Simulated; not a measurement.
**U-r2SCAN/def2-TZVPP run of AlH2O (SMILES [O][AlH2])**

Aim: the electronic atomisation energy of AlH2O at U-r2SCAN/def2-TZVPP, from 4 runs. 

Program for the calculation: unnamed code.

43 further runs of the same task are left out: 1 that didn't finish, 42 set aside as unsound or not needed.

## (1) The structure to begin with

The species is AlH2O (4 atoms), meant as a doublet with charge 0. As SMILES, `[O][AlH2]`. The shape is that of a PBE0-D4/def2-TZVP optimisation.

Bond lengths: O1–Al2 1.727 Å, Al2–H3 1.578 Å, Al2–H4 1.578 Å. Angles: O1–Al2–H3 115.8°, O1–Al2–H4 115.8°, H3–Al2–H4 128.3°.

## (2) A single-point energy at U-r2SCAN/def2-TZVPP

input.yaml

```yaml
crystal:
  periodic: [false, false, false]
  atoms:
    - {symbol: O, position_ang: [0.062600, -0.856300, 1.401400]}
    - {symbol: Al, position_ang: [0.011300, 0.029900, -0.080400]}
    - {symbol: H, position_ang: [-1.149600, -0.360800, -1.076000]}
    - {symbol: H, position_ang: [1.131100, 1.126800, -0.265300]}
basis:
  gaussian: {orbitals: def2-TZVPP}
accuracy: high
output: {orbitals: {seedname: orbitals}}
magnetization: {spin_polarized: true, initial_magnetization: 1}
hamiltonian: {xc: {name: r2SCAN}}
```

Launch:

```console
$ dft run input.yaml --threads 1 --pin off --max-ram 3480MiB --events-out events.jsonl --progress --plain --runs-dir runs
```

Standard output:

```text
Warning: RAYON_NUM_THREADS=1 ignored (pool sized by the plan → 1); use --threads N
Functional definition: r2SCAN
  name "r2SCAN"
  parameter k0 = 0.174
  parameter k1 = 0.065
  parameter a1 = 4.9479
  exchange = r2scan_x(k0 = k0, k1 = k1, a1 = a1)
  correlation = r2scan_c
1584 factors; integrals over basis functions are off by at most 2.8e-9 eV
mean field evaluation 1: about -8661.2465 eV, gradient 5.3e1 eV
mean field evaluation 2: about -8444.6973 eV, gradient 1.3e2 eV
mean field evaluation 4: about -8671.7496 eV, gradient 2.1e1 eV
mean field evaluation 8: about -8674.3393 eV, gradient 1.3e-1 eV
mean field evaluation 16: about -8674.3381 eV, gradient 2.3e-4 eV
mean field evaluation 32: about -8673.9576 eV, gradient 6.9e0 eV
mean field -8674.33807690 eV, -318.7760446485 hartree, gradient 2.4e-8 eV, S^2 0.756334; 4 other end points of the search recorded, 0 dependent functions left out
reference -8674.33808052 eV, -318.7760447815 hartree; 12, 11 occupied and 89, 90 virtual orbitals, 1584 factors
Total energy: -8674.33808052 eV, -318.7760447815 hartree
```

Wall time 17 s (1 thread of Arm Neoverse V2, shared host); peak memory 0.32 GiB.

## (3) The Al atom, same level

input.yaml

```yaml
crystal:
  periodic: [false, false, false]
  atoms:
    - {symbol: Al, position_ang: [0.000000, 0.000000, 0.000000]}
basis:
  gaussian:
    orbitals: def2-TZVPP
accuracy: high
hamiltonian:
  xc: r2scan
magnetization:
  spin_polarized: true
  initial_magnetization: 1
```

Launch:

```console
$ dft run input.yaml --threads 1 --pin off --max-ram 3480MiB --events-out events.jsonl --progress --plain --runs-dir runs
```

Standard output (excerpt; [...] marks lines left out):

```text
Warning: RAYON_NUM_THREADS=1 ignored (pool sized by the plan → 1); use --threads N
[... 7 set-up lines as earlier in the session ...]
405 factors; integrals over basis functions are off by at most 2.8e-9 eV
mean field evaluation 1: about -6594.0758 eV, gradient 2.1e0 eV
mean field evaluation 2: about -6594.1474 eV, gradient 6.2e-1 eV
mean field evaluation 4: about -6594.1472 eV, gradient 6.0e-1 eV
mean field evaluation 8: about -6594.1518 eV, gradient 5.9e-3 eV
mean field evaluation 16: about -6594.1518 eV, gradient 8.2e-7 eV
mean field evaluation 32: about -6594.1516 eV, gradient 1.5e-1 eV
mean field -6594.15184523 eV, -242.3306106356 hartree, gradient 4.3e-8 eV, S^2 0.762246; 3 other end points of the search recorded, 0 dependent functions left out
reference -6594.15184986 eV, -242.3306108057 hartree; 7, 6 occupied and 35, 36 virtual orbitals, 405 factors
Total energy: -6594.15184986 eV, -242.3306108057 hartree
```

Run time: 5.4 s. Hardware: 1 thread of Arm Neoverse V2, shared host; peak memory 0.14 GiB.

## (4) The H atom, same level

in.yaml

```yaml
crystal:
  periodic: [false, false, false]
  atoms:
    - {symbol: H, position_ang: [0.000000, 0.000000, 0.000000]}
basis:
  gaussian:
    orbitals: def2-TZVPP
magnetization:
  spin_polarized: true
  initial_magnetization: 1
hamiltonian:
  xc: {name: r2SCAN}
accuracy: high
```

Run the same way, it converges to -0.49993 Eh (log not shown).

## (5) The O atom

job.yaml

```yaml
crystal:
  periodic: [false, false, false]
  atoms:
    - {symbol: O, position_ang: [0.000000, 0.000000, 0.000000]}
basis:
  gaussian:
    orbitals: def2-TZVPP
magnetization:
  spin_polarized: true
  initial_magnetization: 2
hamiltonian:
  xc: {name: r2SCAN}
accuracy: high
```

Run the same way, it converges to -75.05861 Eh (log not shown).

## (6) What came out

At U-r2SCAN/def2-TZVPP:

| quantity | value |
| --- | --- |
| molecule: total energy | -318.77604 Eh |
| molecule: HOMO energy (highest over α and β) | -7.72 eV |
| molecule: LUMO energy (lowest over α and β) | -5.32 eV |
| molecule: ⟨S²⟩ | 0.756 |
| Al atom: total energy | -242.33061 Eh |
| Al atom: ⟨S²⟩ | 0.762 |
| H atom: total energy | -0.49993 Eh |
| H atom: ⟨S²⟩ | 0.750 |
| O atom: total energy | -75.05861 Eh |
| O atom: ⟨S²⟩ | 2.005 |
| electronic atomisation energy | 10.530 eV |

Taking the molecule apart into free atoms costs 10.53 eV (243 kcal/mol), before zero-point energy and without spin-orbit coupling.
